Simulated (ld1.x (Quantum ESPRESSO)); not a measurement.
**Tl: an input that ld1.x accepts and what odd changes do to it**

A potential is built and tested first. Its input is then changed in one place at a time, on purpose and often against sense, to learn how the program reacts.

Program: ld1.x (Quantum ESPRESSO) 7.5. Reference atom: PBE, fully relativistic, spherical and spin-unpolarised. All values are calculated.

12 further runs of the same task are left out: 7 that didn't finish, 5 set aside as unsound or not needed.

**1. The design**

The settings as typed:

| Quantity | Value |
| --- | --- |
| element | thallium (Tl, Z = 81) |
| type | norm-conserving Troullier–Martins (Kleinman–Bylander form) |
| frozen core | [Xe] 4f14 5d10 |
| valence charge | 3 |
| reference configuration | 6s1.5 6p1.5 |
| partial waves | 6s (bound): rc 1.85 bohr; 6p (bound): rc 2.45 bohr |
| local potential | all-electron potential smoothed inside 1.85 bohr (lloc = -1) |
| core correction | not asked for |

The nodes and maxima of the atom's own shells, from an earlier all-electron run, set the scale for the radii.

All-electron outer shells of the reference configuration (PBE, scalar-relativistic, ld1.x):

| shell | level (eV) | outermost node (bohr) | outermost maximum (bohr) |
| --- | --- | --- | --- |
| 5p | -77.10 | 0.50 | 0.91 |
| 5d | -16.43 | 0.53 | 1.11 |
| 6s | -10.19 | 1.04 | 2.05 |
| 6p | -2.79 | 1.23 | 2.87 |

**2. The unchanged input**

File Tl.in:

```
 &input
   title='Tl', zed=81., rel=2, dft='PBE', iswitch=3,
   config='[Xe] 4f14 5d10 6s1.5 6p1.5', rel_dist='average',
   nld=3, rlderiv=2.65, eminld=-3.0, emaxld=5.0, deld=0.02
 /
 &inputp
   pseudotype=2, tm=.true., lloc=-1, rcloc=1.85,
   nlcc=.false.,
   file_pseudopw='Tl.UPF', file_wfcaegen='ae.wfc', file_wfcncgen='nc.wfc', file_beta='beta', file_chi='chi'
 /
2
6S  1  0   1.50   0.00  1.85  1.85  0.0
6P  2  1   1.50   0.00  2.45  2.45  0.0
 &test
   configts(1)='6s1.5 6p1.5'
 /
```

Command:

```bash
ld1.x < Tl.in > Tl.out
```

Output in Tl.out (without the banner and most projector matrices):

```text
     Program LD1 v.7.5
     --------------------------- All-electron run ----------------------------

     Tl
     dirac relativistic calculation

     atomic number is 81.00
     dft =PBE   lsd =0 sic =0 latt =0  beta=0.20 tr2=1.0E-14
     Exchange-correlation= PBE
                           (   1   4   3   4   0   0   0)
     mesh =1281 r(mesh) = 100.03807 a.u. xmin = -7.00 dx = 0.01250
     1 Ry =  13.60569312 eV, c = 137.03599908

     n l j   nl                  e(Ry)          e(Ha)          e(eV)
     Spin orbit split results
     1 0 0.5 1S 1( 2.00)     -6283.5035     -3141.7517    -85491.4201
     2 0 0.5 2S 1( 2.00)     -1117.8421      -558.9210    -15209.0165
     2 1 0.5 2P 1( 2.00)     -1072.8294      -536.4147    -14596.5870
     2 1 1.5 2P 1( 4.00)      -920.9803      -460.4901    -12530.5752
     3 0 0.5 3S 1( 2.00)      -266.8368      -133.4184     -3630.4992
     3 1 0.5 3P 1( 2.00)      -246.5838      -123.2919     -3354.9430
     3 1 1.5 3P 1( 4.00)      -212.8242      -106.4121     -2895.6211
     4 0 0.5 4S 1( 2.00)       -59.6070       -29.8035      -810.9943
     4 1 0.5 4P 1( 2.00)       -50.8880       -25.4440      -692.3660
     4 1 1.5 4P 1( 4.00)       -42.6806       -21.3403      -580.6992
     3 2 1.5 3D 1( 4.00)      -179.4940       -89.7470     -2442.1408
     3 2 2.5 3D 1( 6.00)      -172.2865       -86.1432     -2344.0766
     5 0 0.5 5S 1( 2.00)        -9.6716        -4.8358      -131.5892
     5 1 0.5 5P 1( 2.00)        -6.7490        -3.3745       -91.8247
     5 1 1.5 5P 1( 4.00)        -5.2632        -2.6316       -71.6093
     4 2 1.5 4D 1( 4.00)       -28.4765       -14.2382      -387.4425
     4 2 2.5 4D 1( 6.00)       -26.9457       -13.4728      -366.6146
     4 3 2.5 4F 1( 6.00)        -8.6124        -4.3062      -117.1771
     4 3 3.5 4F 1( 8.00)        -8.2744        -4.1372      -112.5786
     5 2 1.5 5D 1( 4.00)        -1.3015        -0.6508       -17.7083
     5 2 2.5 5D 1( 6.00)        -1.1393        -0.5697       -15.5011
     6 0 0.5 6S 1( 1.50)        -0.7466        -0.3733       -10.1578
     6 1 0.5 6P 1( 0.50)        -0.2659        -0.1330        -3.6182
     6 1 1.5 6P 1( 1.00)        -0.1835        -0.0917        -2.4966
     Averaged results
     1 0     1S 1( 2.00)     -6283.5035     -3141.7517    -85491.4201
     2 0     2S 1( 2.00)     -1117.8421      -558.9210    -15209.0165
     2 1     2P 1( 6.00)      -971.5966      -485.7983    -13219.2458
     3 0     3S 1( 2.00)      -266.8368      -133.4184     -3630.4992
     3 1     3P 1( 6.00)      -224.0774      -112.0387     -3048.7284
     4 0     4S 1( 2.00)       -59.6070       -29.8035      -810.9943
     4 1     4P 1( 6.00)       -45.4164       -22.7082      -617.9215
     3 2     3D 1(10.00)      -175.1695       -87.5847     -2383.3023
     5 0     5S 1( 2.00)        -9.6716        -4.8358      -131.5892
     5 1     5P 1( 6.00)        -5.7585        -2.8792       -78.3478
     4 2     4D 1(10.00)       -27.5580       -13.7790      -374.9457
     4 3     4F 1(14.00)        -8.4192        -4.2096      -114.5494
     5 2     5D 1(10.00)        -1.2042        -0.6021       -16.3840
     6 0     6S 1( 1.50)        -0.7466        -0.3733       -10.1578
     6 1     6P 1( 1.50)        -0.2110        -0.1055        -2.8705

     final scf error:  7.6E-15 reached in  31 iterations

     Etot =  -40577.469081 Ry,  -20288.734540 Ha, -552084.592018 eV

     Ekin =   47040.800187 Ry,   23520.400094 Ha,  640022.691610 eV
     Encl = -102553.135761 Ry,  -51276.567881 Ha,-1395306.493968 eV
     Eh   =   15698.652245 Ry,    7849.326123 Ha,  213591.044894 eV
     Exc  =    -763.785752 Ry,    -381.892876 Ha,  -10391.834554 eV

     normalization and overlap integrals

     s(1S/1S) =  1.000000  <r> =   0.0163  <r2> =    0.0004  r(max) =   0.0100
     s(2S/2S) =  1.000000  <r> =   0.0680  <r2> =    0.0055  r(max) =   0.0582
     s(2P/2P) =  1.000000  <r> =   0.0559  <r2> =    0.0039  r(max) =   0.0431
     s(2P/2P) =  1.000000  <r> =   0.0647  <r2> =    0.0051  r(max) =   0.0507
     s(3S/3S) =  1.000000  <r> =   0.1770  <r2> =    0.0360  r(max) =   0.1642
     s(3P/3P) =  1.000000  <r> =   0.1674  <r2> =    0.0327  r(max) =   0.1523
     s(3P/3P) =  1.000000  <r> =   0.1835  <r2> =    0.0391  r(max) =   0.1683
     s(4S/4S) =  1.000000  <r> =   0.3914  <r2> =    0.1731  r(max) =   0.3699
     s(4P/4P) =  1.000000  <r> =   0.3931  <r2> =    0.1760  r(max) =   0.3653
     s(4P/4P) =  1.000000  <r> =   0.4274  <r2> =    0.2077  r(max) =   0.3987
     s(3D/3D) =  1.000000  <r> =   0.1595  <r2> =    0.0299  r(max) =   0.1311
     s(3D/3D) =  1.000000  <r> =   0.1644  <r2> =    0.0316  r(max) =   0.1344
     s(5S/5S) =  1.000000  <r> =   0.8779  <r2> =    0.8642  r(max) =   0.8131
     s(5P/5P) =  1.000000  <r> =   0.9418  <r2> =    1.0014  r(max) =   0.8547
     s(5P/5P) =  1.000000  <r> =   1.0361  <r2> =    1.2132  r(max) =   0.9329
     s(4D/4D) =  1.000000  <r> =   0.4334  <r2> =    0.2171  r(max) =   0.3889
     s(4D/4D) =  1.000000  <r> =   0.4445  <r2> =    0.2281  r(max) =   0.3987
     s(4F/4F) =  1.000000  <r> =   0.4645  <r2> =    0.2594  r(max) =   0.3563
     s(4F/4F) =  1.000000  <r> =   0.4710  <r2> =    0.2667  r(max) =   0.3608
     s(5D/5D) =  1.000000  <r> =   1.3541  <r2> =    2.1515  r(max) =   1.0975
     s(5D/5D) =  1.000000  <r> =   1.4100  <r2> =    2.3406  r(max) =   1.1253
     s(6S/6S) =  1.000000  <r> =   2.4558  <r2> =    6.8828  r(max) =   2.0504
     s(6P/6P) =  1.000000  <r> =   3.3142  <r2> =   12.9129  r(max) =   2.5678
     s(6P/6P) =  1.000000  <r> =   3.8919  <r2> =   17.8945  r(max) =   2.9834

     ------------------------ End of All-electron run ------------------------

     --------------------- Generating NC pseudopotential ---------------------

      Generating local potential from pseudized AE potential:
      Matching radius rcloc =   1.8500

      Local pseudo, rcloc= 1.832 Estimated cut-off energy=     7.52 Ry

     Fully relativistic calculation: |psi|^2

     Wfc 6S LC norm =  0.99991396 SC norm =  0.00008376 missing  0.00000228

     Wfc 6P LC norm =  0.99995531 SC norm =  0.00004453 missing  0.00000016

     Wfc 6P LC norm =  0.99996873 SC norm =  0.00002724 missing  0.00000403

      Wfc   6S  rcut= 1.832  Using Troullier-Martins method

      Wfc   6P  rcut= 2.473  Using Troullier-Martins method

      Wfc   6P  rcut= 2.473  Using Troullier-Martins method

     ------------------- End of pseudopotential generation -------------------

     [... the all-electron block is printed once more ...]


     Computing logarithmic derivative in   2.64937
     Computing logarithmic derivative in   2.64937
     Computing the partial wave expansion
     R is outside the sphere for l=    0 j= 0.50
     R is outside the sphere for l=    1 j= 0.50
     R is outside the sphere for l=    1 j= 1.50

     ---------------------- Testing the pseudopotential ----------------------

     Tl
     dirac relativistic calculation

     atomic number is 81.00   valence charge is  3.00
     dft =PBE   lsd =0 sic =0 latt =0  beta=0.20 tr2=1.0E-14
     mesh =1281 r(mesh) = 100.03807 xmin = -7.00 dx = 0.01250

     n l  j  nl             e AE (Ry)       e PS (Ry)    De AE-PS (Ry)
     1 0 0.5 6S   1( 1.50)       -0.74658       -0.74658        0.00000
     2 1 0.5 6P   1( 0.50)       -0.26593       -0.26593       -0.00000
     2 1 1.5 6P   1( 1.00)       -0.18350       -0.18350        0.00000

     eps = 9.9E-15  iter =  6

     Etot =  -40577.469081 Ry,  -20288.734540 Ha, -552084.592018 eV
     Etotps =    -3.784261 Ry,      -1.892131 Ha,     -51.487499 eV

     Ekin =       1.370125 Ry,       0.685062 Ha,      18.641494 eV
     Encl =      -8.216556 Ry,      -4.108278 Ha,    -111.791943 eV
     Ehrt =       2.672550 Ry,       1.336275 Ha,      36.361896 eV
     Ecxc =      -1.127204 Ry,      -0.563602 Ha,     -15.336390 eV
     Epseu=       1.516824 Ry,       0.758412 Ha,      20.637445 eV

     ---------------------- End of pseudopotential test ----------------------
```

Run time: 3.2 s. Hardware: 1 thread, shared host. This counts the later configuration tests of the new file too.

(Part 1 of 2 ends here.)
